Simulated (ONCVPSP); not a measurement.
# Germanium: generating and testing an ONCV potential

Task: generate the file, and judge it by its errors in other configurations, its logarithmic derivatives, its ghosts and its cutoff.

Program: ONCVPSP 4.0.1.1 (patched build). Reference atom: PBE, scalar-relativistic, spherical and spin-unpolarised. All values are calculated.

### 1 The design

Typed settings, in words:

- element: germanium (Ge, Z = 32)
- type: optimised norm-conserving Vanderbilt (ONCV)
- frozen core: [Ar]
- valence charge: 14
- reference configuration: 3d10 4s2 4p2
- partial waves: 4s: rc 1.75 bohr, ncon 4, nbas 8, qcut 3.6 1/bohr, 2 projectors, debl 0.6 Ha; 4p: rc 1.80 bohr, ncon 4, nbas 8, qcut 4.1 1/bohr, 2 projectors, debl 1.3 Ha; 3d: rc 0.75 bohr, ncon 5, nbas 9, qcut 16.3 1/bohr, 3 projectors, debl 1 Ha
- local potential: polynomial inside 0.70 bohr (lpopt 4, dvloc0 1 Ha)
- core correction: Teter function, fcfact 2.75, rcfact 1.15

The outer shells as boxes (Hund's rule for the drawing; the calculation is spin-unpolarised):

```
[Ar] core
3d [↑↓][↑↓][↑↓][↑↓][↑↓]
4s [↑↓]
4p [↑ ][↑ ][  ]
```

### 2 Generation

File Ge.dat:

```
# ATOM AND REFERENCE CONFIGURATION
# atsym  z   nc   nv     iexc    psfile
  Ge 32.00    5    3        4      upf
#
#   n    l    f
    1    0    2.00
    2    0    2.00
    2    1    6.00
    3    0    2.00
    3    1    6.00
    3    2   10.00
    4    0    2.00
    4    1    2.00
#
# PSEUDOPOTENTIAL AND OPTIMIZATION
# lmax
    2
#
#   l,   rc,      ep,       ncon, nbas, qcut
    0    1.75    0.00    4    8    3.60
    1    1.80    0.00    4    8    4.10
    2    0.75    0.00    5    9   16.30
#
# LOCAL POTENTIAL
# lloc, lpopt,  rc(5),   dvloc0
    4    4    0.70    1.00
#
# VANDERBILT-KLEINMAN-BYLANDER PROJECTORs
# l, nproj, debl
    0    2    0.60
    1    2    1.30
    2    3    1.00
#
# MODEL CORE CHARGE
# icmod, fcfact, rcfact
    3    2.75    1.15
#
# LOG DERIVATIVE ANALYSIS
# epsh1, epsh2, depsh
   -3.00    5.00    0.02
#
# OUTPUT GRID
# rlmax, drl
    6.00    0.01
#
# TEST CONFIGURATIONS
# ncnf
    4
# nvcnf
#   n    l    f
    3
    3    2   10.00
    4    0    2.00
    4    1    1.00
#
    3
    3    2   10.00
    4    0    2.00
    4    1    0.00
#
    3
    3    2   10.00
    4    0    1.00
    4    1    0.00
#
    3
    3    2   10.00
    4    0    2.00
    4    1    1.50
#
```

Run with:

```sh
$ oncvpsp.x < Ge.dat > Ge.out
```

The output, Ge.out (without the consistency checks and plot data):

```text
ONCVPSP  (Optimized Norm-Conservinng Vanderbilt PSeudopotential)
scalar-relativistic version 4.0.1.1, modified

#   n    l    f        energy (Ha)
    1    0    2.00    -4.0281571E+02
    2    0    2.00    -5.0412488E+01
    2    1    6.00    -4.4051811E+01
    3    0    2.00    -6.1919266E+00
    3    1    6.00    -4.2489733E+00
    3    2   10.00    -1.0771536E+00
    4    0    2.00    -4.3112376E-01
    4    1    2.00    -1.4315416E-01

Reference configufation results
  iterations    25
  all-electron total energy (Ha)   -2.09883316D+03

Begin loop to  construct optimized pseudo wave functions
and semi-local pseudopoentials for all angular momenta

   Wellstate for l =  0  n =  5
     eigenvalue =   0.1689
     asymptotic potential =   0.6689
     half-point radius =  6.7738

Calculating optimized projector #   1

 for l=   0

    Fraction of norm inside rc  0.363316
    Optimizing pswf for qcut=   3.60 a_B^-1,  ecut=   6.49 Ha
    Residual kinetic energy error=  3.58D-03 Ha

    Energy error per electron        Cutoff
         Ha          eV             Ha
         0.01000     0.27211        5.16
         0.00100     0.02721       14.33
         0.00010     0.00272       50.75
         0.00001     0.00027       59.66

Calculating optimized projector #   2

 for l=   0

    Fraction of norm inside rc  0.094737
    Optimizing pswf for qcut=   3.60 a_B^-1,  ecut=   6.49 Ha
    Residual kinetic energy error=  1.71D-03 Ha

    Energy error per electron        Cutoff
         Ha          eV             Ha
         0.01000     0.27211        4.30
         0.00100     0.02721        7.33
         0.00010     0.00272       28.59
         0.00001     0.00027       73.24

   Wellstate for l =  1  n =  5
     eigenvalue =   1.1568
     asymptotic potential =   1.6568
     half-point radius =  3.4687

Calculating optimized projector #   1

 for l=   1

    Fraction of norm inside rc  0.180211
    Optimizing pswf for qcut=   4.10 a_B^-1,  ecut=   8.40 Ha
    Residual kinetic energy error=  3.06D-04 Ha

    Energy error per electron        Cutoff
         Ha          eV             Ha
         0.01000     0.27211        1.86
         0.00100     0.02721        6.51
         0.00010     0.00272       14.60
         0.00001     0.00027       50.82

Calculating optimized projector #   2

 for l=   1

    Fraction of norm inside rc  0.218927
    Optimizing pswf for qcut=   4.10 a_B^-1,  ecut=   8.40 Ha
    Residual kinetic energy error=  2.01D-03 Ha

    Energy error per electron        Cutoff
         Ha          eV             Ha
         0.01000     0.27211        5.20
         0.00100     0.02721       17.66
         0.00010     0.00272       76.87
         0.00001     0.00027       88.81

WARNING wellstate: negative energy specified for n= 4 l=  2
WARNING scattering state with energy  0.25000000
WARNING will be used for the first projector

   Wellstate for l =  2  n =  4
     eigenvalue =   0.2500
     asymptotic potential =   0.7500
     half-point radius =  6.5072

   Wellstate for l =  2  n =  5
     eigenvalue =   1.2500
     asymptotic potential =   1.7500
     half-point radius =  4.3811

Calculating optimized projector #   1

 for l=   2

    Fraction of norm inside rc  0.606701
    Optimizing pswf for qcut=  16.30 a_B^-1,  ecut= 132.79 Ha
    Residual kinetic energy error=  5.40D-03 Ha

    Energy error per electron        Cutoff
         Ha          eV             Ha
         0.01000     0.27211      124.94
         0.00100     0.02721      344.71
         0.00010     0.00272      521.38
         0.00001     0.00027      574.43

Calculating optimized projector #   2

 for l=   2

    Fraction of norm inside rc  0.015733
    Optimizing pswf for qcut=  16.30 a_B^-1,  ecut= 132.79 Ha
    Residual kinetic energy error=  1.89D-04 Ha

    Energy error per electron        Cutoff
         Ha          eV             Ha
         0.01000     0.27211       84.42
         0.00100     0.02721      115.11
         0.00010     0.00272      140.60
         0.00001     0.00027      307.54

Calculating optimized projector #   3

 for l=   2

    Fraction of norm inside rc  0.029724
    Optimizing pswf for qcut=  16.30 a_B^-1,  ecut= 132.79 Ha
    Residual kinetic energy error=  5.30D-04 Ha

    Energy error per electron        Cutoff
         Ha          eV             Ha
         0.01000     0.27211       98.25
         0.00100     0.02721      126.09
         0.00010     0.00272      188.65
         0.00001     0.00027      545.49

Construct Vanderbilt / Kleinmman-Bylander projectors

B matrix Hermiticity error, ll=   0
   1   2    2.4182E-05

  Orthonormal projector coefficients  1.2524E+01  3.0418E+00

B matrix Hermiticity error, ll=   1
   1   2    6.1987E-05

  Orthonormal projector coefficients  7.5815E+00  1.2107E+00

B matrix Hermiticity error, ll=   2
   1   2    1.0897E-04
   1   3   -2.7869E-04
   2   3    2.1176E-05

  Orthonormal projector coefficients -4.0209E+02 -3.1005E+01 -9.1916E+00

Model core correction analysis
  based on d2Exc/dn_idn_j

d2excae - all-electron derivatives

   -3.327379D-02   -5.844769D-03   -2.590945D-03
   -5.844301D-03   -3.187473D-02   -2.444178D-02
   -2.590760D-03   -2.444037D-02   -2.623767D-02

d2excps - pseudofunction derivatives with no core correction

   -5.378423D-02   -6.411419D-03   -2.576639D-03
   -6.410756D-03   -3.287693D-02   -2.492876D-02
   -2.576448D-03   -2.492784D-02   -2.644955D-02

rms 2nd derivative error    6.854394E-03

rmatch, rhocmatch    0.7372   19.0825

Teter function model core charge with specified parameters

d2excps - pseudofunction derivatives with core correction

   -4.664280D-02   -6.291090D-03   -2.549107D-03
   -6.290429D-03   -3.281719D-02   -2.490563D-02
   -2.548914D-03   -2.490471D-02   -2.644049D-02

rms 2nd derivative error    4.478247E-03

Pseudoatom total energy  -93.445245

Diagnostic tests using Vanderbilt-Kleinman-Bylander pseudopotentials
  1 or more projectors used as specified by nproj input data

   l    rcore       rmatch      e in        delta e   norm test  slope test

   0   1.7550704   1.8083582  -0.4311238  -0.0000021   1.0000365   1.0000849
   0   1.7550704   1.8083582   0.1688763   0.0000020   1.0001129   1.0001129

   1   1.8083582   1.8632638  -0.1431542   0.0000010   1.0000194   1.0000129
   1   1.8083582   1.8632638   1.1568458   0.0000057   1.0001845   1.0001845

   2   0.7505529   0.7733413  -1.0771536  -0.0000279   1.0002383   1.0002391
   2   0.7505529   0.7733413   0.2500000  -0.0000444   1.0004547   1.0004547
   2   0.7505529   0.7733413   1.2500000  -0.0000579   1.0005144   1.0005144

 Testing for bound ghosts
   n   l    E NL Schr. Eq   E Basis Diag.   E Cutoff

       0                       -3.443614     84.62  WARNING - GHOST(-)
   1   0       -0.431126       -0.425996     84.62

   2   1       -0.143153       -0.117964     91.82

   3   2       -1.077182       -1.052296    983.20

 Testing for highly-localized positive-energy ghosts
       l    <radius>/rc     E Basis Diag.   E Cutoff

       1        0.386217        2.576359     91.82  WARNING - GHOST(+)

       2        0.490250        2.439650    983.20  WARNING - GHOST(+)

       2        0.908303      322.625693    983.20  WARNING - GHOST(+)

Test configuration 0

   n   l     f        eae           eps        diff
   1   0  2.0000 -402.81570560
   2   0  2.0000  -50.41248757
   2   1  6.0000  -44.05181077
   3   0  2.0000   -6.19192659
   3   1  6.0000   -4.24897334
   3   2 10.0000   -1.07715362   -1.07718155   -2.79D-05
   4   0  2.0000   -0.43112376   -0.43112584   -2.08D-06
   4   1  2.0000   -0.14315416   -0.14315313    1.04D-06

    Total energies and differences
      AE_ref= -2.09883316D+03  AE_tst= -2.09883316D+03  dif=  0.00D+00
      PS_ref= -9.34452455D+01  PS_tst= -9.34452455D+01  dif=  5.40D-13
      PSP excitation error= -5.40D-13

Test configuration 1

   n   l     f        eae           eps        diff
   1   0  2.0000 -403.15060002
   2   0  2.0000  -50.74465659
   2   1  6.0000  -44.38432619
   3   0  2.0000   -6.52362329
   3   1  6.0000   -4.58069972
   3   2 10.0000   -1.40818962   -1.40634540    1.84D-03
   4   0  2.0000   -0.72980429   -0.72977563    2.87D-05
   4   1  1.0000   -0.41315242   -0.41316073   -8.31D-06

    Total energies and differences
      AE_ref= -2.09883316D+03  AE_tst= -2.09855959D+03  dif=  2.74D-01
      PS_ref= -9.34452455D+01  PS_tst= -9.31716334D+01  dif=  2.74D-01
      PSP excitation error= -4.19D-05

Test configuration 2

   n   l     f        eae           eps        diff
   1   0  2.0000 -403.55957955
   2   0  2.0000  -51.14734444
   2   1  6.0000  -44.78776752
   3   0  2.0000   -6.92516083
   3   1  6.0000   -4.98220147
   3   2 10.0000   -1.80786425   -1.80222902    5.64D-03
   4   0  2.0000   -1.07491036   -1.07454882    3.62D-04

    Total energies and differences
      AE_ref= -2.09883316D+03  AE_tst= -2.09799220D+03  dif=  8.41D-01
      PS_ref= -9.34452455D+01  PS_tst= -9.26042336D+01  dif=  8.41D-01
      PSP excitation error= -5.86D-05

Test configuration 3

   n   l     f        eae           eps        diff
   1   0  2.0000 -404.08879965
   2   0  2.0000  -51.66384468
   2   1  6.0000  -45.30535013
   3   0  2.0000   -7.44173834
   3   1  6.0000   -5.49827965
   3   2 10.0000   -2.31871468   -2.30792082    1.08D-02
   4   0  1.0000   -1.48670540   -1.48425382    2.45D-03

    Total energies and differences
      AE_ref= -2.09883316D+03  AE_tst= -2.09671363D+03  dif=  2.12D+00
      PS_ref= -9.34452455D+01  PS_tst= -9.13266929D+01  dif=  2.12D+00
      PSP excitation error=  9.71D-04

Test configuration 4

   n   l     f        eae           eps        diff
   1   0  2.0000 -402.97252862
   2   0  2.0000  -50.56834206
   2   1  6.0000  -44.20779277
   3   0  2.0000   -6.34761581
   3   1  6.0000   -4.40468137
   3   2 10.0000   -1.23263510   -1.23193820    6.97D-04
   4   0  2.0000   -0.57328375   -0.57327910    4.65D-06
   4   1  1.5000   -0.27134665   -0.27135357   -6.92D-06

    Total energies and differences
      AE_ref= -2.09883316D+03  AE_tst= -2.09873018D+03  dif=  1.03D-01
      PS_ref= -9.34452455D+01  PS_tst= -9.33422590D+01  dif=  1.03D-01
      PSP excitation error= -1.47D-05
```

Run time: 6 s. Hardware: 1 thread of Neoverse-V1, shared host.

The projector energies used in the d channel were -1.077, 0.250, 1.250 Ha; the program set a typed value aside.

All-electron and pseudo partial waves u(r) = r·R(r), from the program's wave files:

```tsv
r (bohr)	4s AE	4s PS
0.090	0.1241	0.0183
0.180	0.1750	0.0371
0.270	-0.0583	0.0577
0.360	-0.2642	0.0825
0.450	-0.3456	0.1137
0.540	-0.3153	0.1527
0.630	-0.2139	0.1987
0.720	-0.0776	0.2499
0.810	0.0685	0.3042
0.900	0.2093	0.3606
0.990	0.3363	0.4191
1.080	0.4458	0.4802
1.170	0.5366	0.5427
1.260	0.6093	0.6034
1.350	0.6653	0.6579
1.440	0.7063	0.7018
1.530	0.7342	0.7325
1.620	0.7508	0.7505
1.710	0.7578	0.7578
1.800	0.7568	0.7568
1.890	0.7491	0.7491
1.980	0.7360	0.7359
2.070	0.7184	0.7184
2.160	0.6975	0.6974
2.250	0.6739	0.6739
2.340	0.6484	0.6484
```

Densities times 4π (e/bohr³); a dash where the program caps the true core:

```tsv
r (bohr)	pseudo valence	true core	model core
0.090	2.495	–	50.64
0.270	67.6	259.8	37.96
0.450	74.12	70.21	20.97
0.630	31.02	34.5	8.203
0.810	13.77	12.3	2.087
0.990	6.344	3.86	0.2815
1.170	3.206	1.159	0.009248
1.350	1.864	0.3434	0.0007951
1.530	1.231	0.1017	0.0004911
1.710	0.8735	0.03036	1.866e-06
1.890	0.6429	0.009142	4.676e-05
2.070	0.4813	0.002777	2.294e-06
2.250	0.3628	0.0008506	4.711e-06
```

### 3 Transferability, from the output's test configurations

Excitation and ionisation energies from 3d10 4s2 4p2, with the error of the potential.

| valence configuration | charge | ΔE all-electron (eV) | error AE − PS (meV) |
| --- | --- | --- | --- |
| 3d10 4s2 4p1 | +1 | 7.444 | -1.1 |
| 3d10 4s2 4p0 | +2 | 22.884 | -1.6 |
| 3d10 4s1 4p0 | +3 | 57.675 | +26 |
| 3d10 4s2 4p1.5 | +0.5 | 2.802 | -0.4 |

### 4 Logarithmic derivatives

Taken from the files of the generation run. The phase is arctan(r·R′/R) of the radial function R, unwrapped, with energies in Ha. A pole is an energy at which the radial function vanishes at the test radius. The pseudo phase is shifted by a multiple of π to meet the all-electron one at the reference energy. Levels narrower than the energy grid can be missing from the poles. The last column is the largest difference on the grid between −0.5 and +0.5 Ha.

| channel | radius (bohr) | reference (Ha) | poles AE | poles PS | window around the reference with phases within 0.05 rad (Ha) | largest difference near zero (rad) |
| --- | --- | --- | --- | --- | --- | --- |
| s | 1.78 | -0.43 | 1.92 | 1.91 | below 4.2 | 0.000 |
| p | 1.83 | -0.14 | 2.50 | 2.35, 2.84 | below 2.5 | 0.000 |
| d | 0.76 | -1.08 | 3.42 | 3.42 | the whole range | 0.000 |

Phases (rad) along the scan:

```tsv
E (Ha)	p AE	p PS	s AE	s PS
-2.98	1.258	1.249	1.182	1.183
-2.54	1.213	1.207	1.112	1.112
-2.10	1.151	1.147	1.000	1.000
-1.66	1.056	1.053	0.798	0.798
-1.22	0.893	0.891	0.386	0.386
-0.78	0.569	0.567	-0.329	-0.329
-0.34	-0.077	-0.077	-0.911	-0.911
0.10	-0.767	-0.767	-1.201	-1.201
0.54	-1.132	-1.133	-1.353	-1.353
0.98	-1.315	-1.315	-1.447	-1.447
1.42	-1.422	-1.422	-1.513	-1.513
1.86	-1.494	-1.495	-1.565	-1.565
2.30	-1.549	-1.561	-1.610	-1.611
2.74	-1.597	-4.688	-1.654	-1.657
3.18	-1.642	-4.757	-1.701	-1.707
3.62	-1.690	-4.802	-1.757	-1.771
4.06	-1.749	-4.849	-1.833	-1.866
4.50	-1.832	-4.909	-1.954	-2.047
4.94	-1.971	-4.995	-2.187	-2.525
```

### 5 Convergence and ghost test

Read off the output, the cutoffs (Ha) at which the residual kinetic energy of the hardest occupied pseudo-wave falls to 1 and 0.1 mHa per electron: 345 Ha and 521 Ha.

The program's own ghost test: GHOST(-) flagged for s at -93.7 eV; GHOST(+) flagged for p at 70.1 eV, d at 66.4 eV, d at 8779.1 eV.

Cutoff (Ha) at which the first wave of each channel reaches a given error (Ha per electron):

```tsv
error	s	p	d
1.0e-02	5.2	1.9	124.9
3.2e-03	6.9	2.9	165.9
1.0e-03	14.3	6.5	344.7
3.2e-04	41.0	8.4	481.6
1.0e-04	50.7	14.6	521.4
3.2e-05	55.8	29.7	550.3
1.0e-05	59.7	50.8	574.4
```

### 6 Summary of results

| quantity | value |
| --- | --- |
| cutoffs for 1 and 0.1 mHa per electron, occupied waves | 345 Ha and 521 Ha |
| bound ghosts | s at -93.71 eV |
| GHOST(+) flags | p at 70 eV, d at 66 eV, d at 8779 eV |
| largest test error (AE − PS) | +26 meV, for 3d10 4s1 4p0 |
| largest phase difference near zero energy, channels read | 0.000 rad |
| rms error of d²Exc/dn², without and with the model core | 6.85 and 4.48 mHa |
| projector energies reset by the program | d: -1.077, 0.250, 1.250 Ha |

In words: It has a bound ghost (s), a state that the atom doesn't have, and that rules the file out. The worst unpolarised test, 3d10 4s1 4p0, is off by 26 meV on 57.7 eV; by total energies transferability rates as fair. That test lies far up in energy; among those under 40 eV, nearer to bonding, the largest error is 1.6 meV. It counts as very hard, with 345 Ha needed at the looser tolerance. At the looser tolerance the 3d wave is the slowest; 4s needs 14 Ha. Near zero energy the phases of the channels with partial waves agree within 0.001 rad. The program also flags highly localised states, GHOST(+) (p, d). These are tests on the free atom; a crystal test is still owed.
